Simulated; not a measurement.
**An S vacancy in zincblende CdS, 63 atoms, charge 0**

How high is the barrier for this jump? The start is relaxed, a band joins it to the far end, and PBEsol and HSE06 are the levels used.

Program: an electronic-structure code, PAW, plane waves. These are calculated values, not measurements.

## Step 1: The starting cell

63 atoms (32 Cd, 31 S); a = 11.649 Å, b = 11.649 Å, c = 11.649 Å, α = 90.00°, β = 90.00°, γ = 90.00°. All atoms were shaken off their sites by about 0.02 Å along each axis. Defect site 1: (0.625, 0.625, 0.625).

The runs, in order: (2) PBEsol relaxation at the single k point (¼, ¼, ¼), on 1 × NVIDIA GB200 with 8 threads of Arm Neoverse-V2; (3) HSE06 single point at the single k point (¼, ¼, ¼), on 1 × NVIDIA GB200 with 8 threads of Arm Neoverse-V2; (4) PBEsol band at the single k point (¼, ¼, ¼), on 1 × NVIDIA GB200 with 8 threads of Arm Neoverse-V2; (5) HSE06 single point at the single k point (¼, ¼, ¼), on 1 × NVIDIA GB200 with 8 threads of Arm Neoverse-V2.

## Step 2: Relaxing the atoms with PBEsol

in.yaml

```yaml
crystal:
  lattice:
    - [11.648985, 0.000000, 0.000000]
    - [0.000000, 11.648985, 0.000000]
    - [0.000000, 0.000000, 11.648985]
  atoms:
    - { symbol: Cd, position: [0.000022, 0.001739, 0.999884] }
    - { symbol: Cd, position: [0.999710, 0.001192, 0.501843] }
    - { symbol: Cd, position: [0.996785, 0.499941, 0.003421] }
    - { symbol: Cd, position: [0.000122, 0.498542, 0.501797] }
    - { symbol: Cd, position: [0.504897, 0.000557, 0.001117] }
    - { symbol: Cd, position: [0.499889, 0.002108, 0.498676] }
    - { symbol: Cd, position: [0.499466, 0.500344, 0.999146] }
    - { symbol: Cd, position: [0.501268, 0.500226, 0.501816] }
    - { symbol: Cd, position: [0.251561, 0.250157, 0.998857] }
    - { symbol: Cd, position: [0.247325, 0.250204, 0.496244] }
    - { symbol: Cd, position: [0.249297, 0.748208, 0.001209] }
    - { symbol: Cd, position: [0.249586, 0.747946, 0.499937] }
    - { symbol: Cd, position: [0.748775, 0.250523, 0.000057] }
    - { symbol: Cd, position: [0.750986, 0.251753, 0.501452] }
    - { symbol: Cd, position: [0.748924, 0.750652, 0.997292] }
    - { symbol: Cd, position: [0.750395, 0.745082, 0.500013] }
    - { symbol: Cd, position: [0.250342, 0.003421, 0.249296] }
    - { symbol: Cd, position: [0.248829, 0.999253, 0.748025] }
    - { symbol: Cd, position: [0.248904, 0.499777, 0.249537] }
    - { symbol: Cd, position: [0.249766, 0.503794, 0.751779] }
    - { symbol: Cd, position: [0.751404, 0.001310, 0.248095] }
    - { symbol: Cd, position: [0.747535, 0.999848, 0.748612] }
    - { symbol: Cd, position: [0.751135, 0.498680, 0.249476] }
    - { symbol: Cd, position: [0.752476, 0.501433, 0.748254] }
    - { symbol: Cd, position: [0.000271, 0.249811, 0.250027] }
    - { symbol: Cd, position: [0.000373, 0.252837, 0.750599] }
    - { symbol: Cd, position: [0.001590, 0.751689, 0.248657] }
    - { symbol: Cd, position: [0.998787, 0.752837, 0.750621] }
    - { symbol: Cd, position: [0.499545, 0.250958, 0.248799] }
    - { symbol: Cd, position: [0.499420, 0.249825, 0.748417] }
    - { symbol: Cd, position: [0.498965, 0.752222, 0.249733] }
    - { symbol: Cd, position: [0.499353, 0.746639, 0.751102] }
    - { symbol: S, position: [0.125084, 0.124574, 0.124803] }
    - { symbol: S, position: [0.126753, 0.125346, 0.627769] }
    - { symbol: S, position: [0.126228, 0.622648, 0.122232] }
    - { symbol: S, position: [0.128481, 0.628529, 0.624740] }
    - { symbol: S, position: [0.628873, 0.122932, 0.127734] }
    - { symbol: S, position: [0.624542, 0.120665, 0.625067] }
    - { symbol: S, position: [0.624843, 0.623264, 0.125887] }
    - { symbol: S, position: [0.374826, 0.374248, 0.124587] }
    - { symbol: S, position: [0.373598, 0.376741, 0.621810] }
    - { symbol: S, position: [0.377966, 0.875399, 0.126199] }
    - { symbol: S, position: [0.373651, 0.873501, 0.623493] }
    - { symbol: S, position: [0.875089, 0.374199, 0.127030] }
    - { symbol: S, position: [0.873929, 0.375772, 0.628746] }
    - { symbol: S, position: [0.875677, 0.875735, 0.126309] }
    - { symbol: S, position: [0.874862, 0.878482, 0.623514] }
    - { symbol: S, position: [0.374871, 0.125127, 0.376424] }
    - { symbol: S, position: [0.372170, 0.124150, 0.877536] }
    - { symbol: S, position: [0.376941, 0.625012, 0.371567] }
    - { symbol: S, position: [0.373167, 0.626401, 0.877157] }
    - { symbol: S, position: [0.877639, 0.124136, 0.373966] }
    - { symbol: S, position: [0.875074, 0.127243, 0.873026] }
    - { symbol: S, position: [0.875627, 0.628049, 0.377660] }
    - { symbol: S, position: [0.876896, 0.623543, 0.872957] }
    - { symbol: S, position: [0.123600, 0.372244, 0.378065] }
    - { symbol: S, position: [0.123384, 0.374853, 0.876096] }
    - { symbol: S, position: [0.122588, 0.875437, 0.374820] }
    - { symbol: S, position: [0.123615, 0.874801, 0.876549] }
    - { symbol: S, position: [0.628824, 0.375779, 0.372863] }
    - { symbol: S, position: [0.621261, 0.375150, 0.876253] }
    - { symbol: S, position: [0.621499, 0.873175, 0.373764] }
    - { symbol: S, position: [0.626740, 0.875659, 0.875893] }
  symmetry: { detect: false }
kpoints:
  mp_grid: { grid: [1, 1, 1], shift: [0.25, 0.25, 0.25] }
hamiltonian:
  xc: pbesol
scf:
  occupations: { method: fermi_dirac, width: 0.01 }
relax:
  f_tol: 0.03
  max_steps: 80
  escape_saddle: false
  adjacent_minimum: "off"
output:
  forces: true
  eigenvalues: true
  populations: true
```

Started as:

```console
$ dft run in.yaml --threads 8 --pin off --max-ram 118750MiB --runs-dir r --events-out ev --progress --plain --backend cuda --devices 0, --max-vram 170GiB
```

Only the run's report was kept, not its log:

```
                           item            value
                    plane waves            31031
                       k points                1
                          bands              496
                      electrons              826
SCF iterations of the last step                7
               free energy (eV)     -289359.5032
        E at zero smearing (eV)     -289359.5032
              Fermi energy (eV)            7.516
           largest force (eV/Å)  0.020 on atom 8
```

Run time: 4.7 s. Hardware: 1 × NVIDIA GB200 with 8 threads of Arm Neoverse-V2, shared host; peak host memory 2 GiB.

Recorded steps of the relaxation:

```csv
accepted step,energy change (eV),largest force component (eV/Å),SCF cycles
1,0.000,0.682,7
2,-0.605,0.318,6
3,-0.831,0.072,6
4,-0.849,0.051,8
5,-0.857,0.013,7
```

Largest shifts, less the median shift:

| atom | shift (Å) | dx | dy | dz |
| --- | --- | --- | --- | --- |
| Cd24 | 0.450 | -0.294 | 0.238 | -0.243 |
| Cd32 | 0.444 | 0.263 | -0.228 | -0.277 |
| Cd16 | 0.425 | -0.270 | -0.208 | 0.255 |
| Cd8 | 0.415 | 0.238 | 0.246 | 0.234 |
| S47 | 0.163 | -0.090 | -0.135 | -0.021 |
| S63 | 0.155 | -0.059 | -0.102 | -0.101 |
| S51 | 0.154 | 0.105 | 0.011 | -0.112 |
| S60 | 0.150 | -0.069 | 0.075 | 0.110 |

Neighbours of the vacant site, before and after:

```
atom  before (Å)  after (Å)  own shift (Å)
Cd24       2.518      2.068          0.451
Cd32       2.512      2.070          0.443
Cd16       2.492      2.072          0.422
 Cd8       2.500      2.081          0.419
```

Spacing of the frontier levels at the single k point (¼, ¼, ¼): 1.87 eV (6.576 to 8.449 eV).

## Step 3: HSE06 on the final geometry

in.yaml

```yaml
crystal:
  lattice:
    - [11.648985, 0.000000, 0.000000]
    - [0.000000, 11.648985, 0.000000]
    - [0.000000, 0.000000, 11.648985]
  atoms:
    - { symbol: Cd, position: [0.999977, 0.999960, 0.999924] }
    - { symbol: Cd, position: [0.996915, 0.997146, 0.501399] }
    - { symbol: Cd, position: [0.996926, 0.501541, 0.997122] }
    - { symbol: Cd, position: [0.998262, 0.501061, 0.500915] }
    - { symbol: Cd, position: [0.501461, 0.997145, 0.996919] }
    - { symbol: Cd, position: [0.500841, 0.998488, 0.501049] }
    - { symbol: Cd, position: [0.500893, 0.501166, 0.998328] }
    - { symbol: Cd, position: [0.521864, 0.521742, 0.521978] }
    - { symbol: Cd, position: [0.250622, 0.250788, 0.000012] }
    - { symbol: Cd, position: [0.253652, 0.253726, 0.501835] }
    - { symbol: Cd, position: [0.253204, 0.748634, 0.997041] }
    - { symbol: Cd, position: [0.251879, 0.749860, 0.500844] }
    - { symbol: Cd, position: [0.748334, 0.253293, 0.996781] }
    - { symbol: Cd, position: [0.749870, 0.252149, 0.500831] }
    - { symbol: Cd, position: [0.749719, 0.749791, 0.997525] }
    - { symbol: Cd, position: [0.727397, 0.727683, 0.521944] }
    - { symbol: Cd, position: [0.250590, 0.000169, 0.250647] }
    - { symbol: Cd, position: [0.253356, 0.997097, 0.748284] }
    - { symbol: Cd, position: [0.253705, 0.501981, 0.253745] }
    - { symbol: Cd, position: [0.251837, 0.501069, 0.749909] }
    - { symbol: Cd, position: [0.748274, 0.997049, 0.253237] }
    - { symbol: Cd, position: [0.749702, 0.997539, 0.749637] }
    - { symbol: Cd, position: [0.749895, 0.501113, 0.251959] }
    - { symbol: Cd, position: [0.727381, 0.522265, 0.727405] }
    - { symbol: Cd, position: [0.000061, 0.250874, 0.250689] }
    - { symbol: Cd, position: [0.996914, 0.253295, 0.748504] }
    - { symbol: Cd, position: [0.996972, 0.748604, 0.253205] }
    - { symbol: Cd, position: [0.997399, 0.749863, 0.749822] }
    - { symbol: Cd, position: [0.501586, 0.253826, 0.253648] }
    - { symbol: Cd, position: [0.500922, 0.252080, 0.749813] }
    - { symbol: Cd, position: [0.500795, 0.750001, 0.251983] }
    - { symbol: Cd, position: [0.522051, 0.727507, 0.727390] }
    - { symbol: S, position: [0.124969, 0.125219, 0.125056] }
    - { symbol: S, position: [0.124911, 0.125117, 0.624946] }
    - { symbol: S, position: [0.125005, 0.625090, 0.125057] }
    - { symbol: S, position: [0.124765, 0.625289, 0.625214] }
    - { symbol: S, position: [0.624847, 0.125229, 0.125013] }
    - { symbol: S, position: [0.625246, 0.125101, 0.625118] }
    - { symbol: S, position: [0.625129, 0.625331, 0.124991] }
    - { symbol: S, position: [0.376142, 0.376449, 0.124842] }
    - { symbol: S, position: [0.382364, 0.382588, 0.623169] }
    - { symbol: S, position: [0.375825, 0.874012, 0.125088] }
    - { symbol: S, position: [0.382414, 0.867574, 0.627464] }
    - { symbol: S, position: [0.873639, 0.375816, 0.125077] }
    - { symbol: S, position: [0.867641, 0.382549, 0.627576] }
    - { symbol: S, position: [0.873709, 0.873914, 0.124711] }
    - { symbol: S, position: [0.867297, 0.867339, 0.621766] }
    - { symbol: S, position: [0.376161, 0.124977, 0.376232] }
    - { symbol: S, position: [0.375817, 0.125280, 0.873744] }
    - { symbol: S, position: [0.382623, 0.623065, 0.382659] }
    - { symbol: S, position: [0.382344, 0.627752, 0.867635] }
    - { symbol: S, position: [0.873707, 0.125258, 0.375710] }
    - { symbol: S, position: [0.873760, 0.124643, 0.873778] }
    - { symbol: S, position: [0.867626, 0.627756, 0.382462] }
    - { symbol: S, position: [0.867266, 0.621850, 0.867370] }
    - { symbol: S, position: [0.124976, 0.376388, 0.376285] }
    - { symbol: S, position: [0.125012, 0.375969, 0.873834] }
    - { symbol: S, position: [0.125075, 0.873919, 0.375832] }
    - { symbol: S, position: [0.124828, 0.873928, 0.873644] }
    - { symbol: S, position: [0.623012, 0.382608, 0.382341] }
    - { symbol: S, position: [0.627430, 0.382635, 0.867608] }
    - { symbol: S, position: [0.627349, 0.867820, 0.382492] }
    - { symbol: S, position: [0.621854, 0.867336, 0.867271] }
  symmetry: { detect: false }
kpoints:
  mp_grid: { grid: [1, 1, 1], shift: [0.25, 0.25, 0.25] }
hamiltonian:
  xc: hse06
scf:
  occupations: { method: fermi_dirac, width: 0.01 }
output:
  forces: true
  eigenvalues: true
  populations: true
  eigenstates: { kpoints: [[0.25, 0.25, 0.25]], e_range: [-6.0, 6.0], localisation: true }
```

Started as:

```console
$ dft run in.yaml --threads 8 --pin off --max-ram 118750MiB --runs-dir r --events-out ev --progress --plain --backend cuda --devices 0, --max-vram 170GiB
```

The log of this run was not kept. Its report gave:

| item | value |
| --- | --- |
| plane waves | 31031 |
| k points | 1 |
| bands | 496 |
| electrons | 826 |
| SCF iterations | 19 |
| outer exchange loops | 3 |
| free energy (eV) | -292284.6856 |
| E at zero smearing (eV) | -292284.6856 |
| Fermi energy (eV) | 7.561 |
| largest force (eV/Å) | 0.039 on atom 24 |

It took 33 s on 1 × NVIDIA GB200 with 8 threads of Arm Neoverse-V2, shared host; peak host memory 4.9 GiB.

Top filled level 6.148 eV, lowest empty level 8.974 eV: 2.83 eV apart at the single k point (¼, ¼, ¼).

Frontier states and how far they spread:

| level (eV) | spin | filling | atoms sharing it | main element | its share | largest atom |
| --- | --- | --- | --- | --- | --- | --- |
| -0.47 | both | 2.00 | 34.8 | S | 0.81 | – |
| -0.47 | both | 2.00 | 34.8 | S | 0.81 | – |
| -0.38 | both | 2.00 | 35.1 | S | 0.82 | – |
| -0.12 | both | 2.00 | 39.8 | S | 0.82 | – |
| -0.12 | both | 2.00 | 39.8 | S | 0.82 | – |
| 0.00 | both | 2.00 | 17.8 | Cd | 0.52 | Cd24 (0.11) |
| 2.83 | both | 0.00 | 27.7 | Cd | 0.63 | Cd8 (0.14) |
| 3.30 | both | 0.00 | 11.6 | Cd | 0.66 | Cd16 (0.19) |

Forces by HSE06 reach 0.04 eV/Å at most on these atoms (on Cd24).

(Part 1 of 2 ends here.)
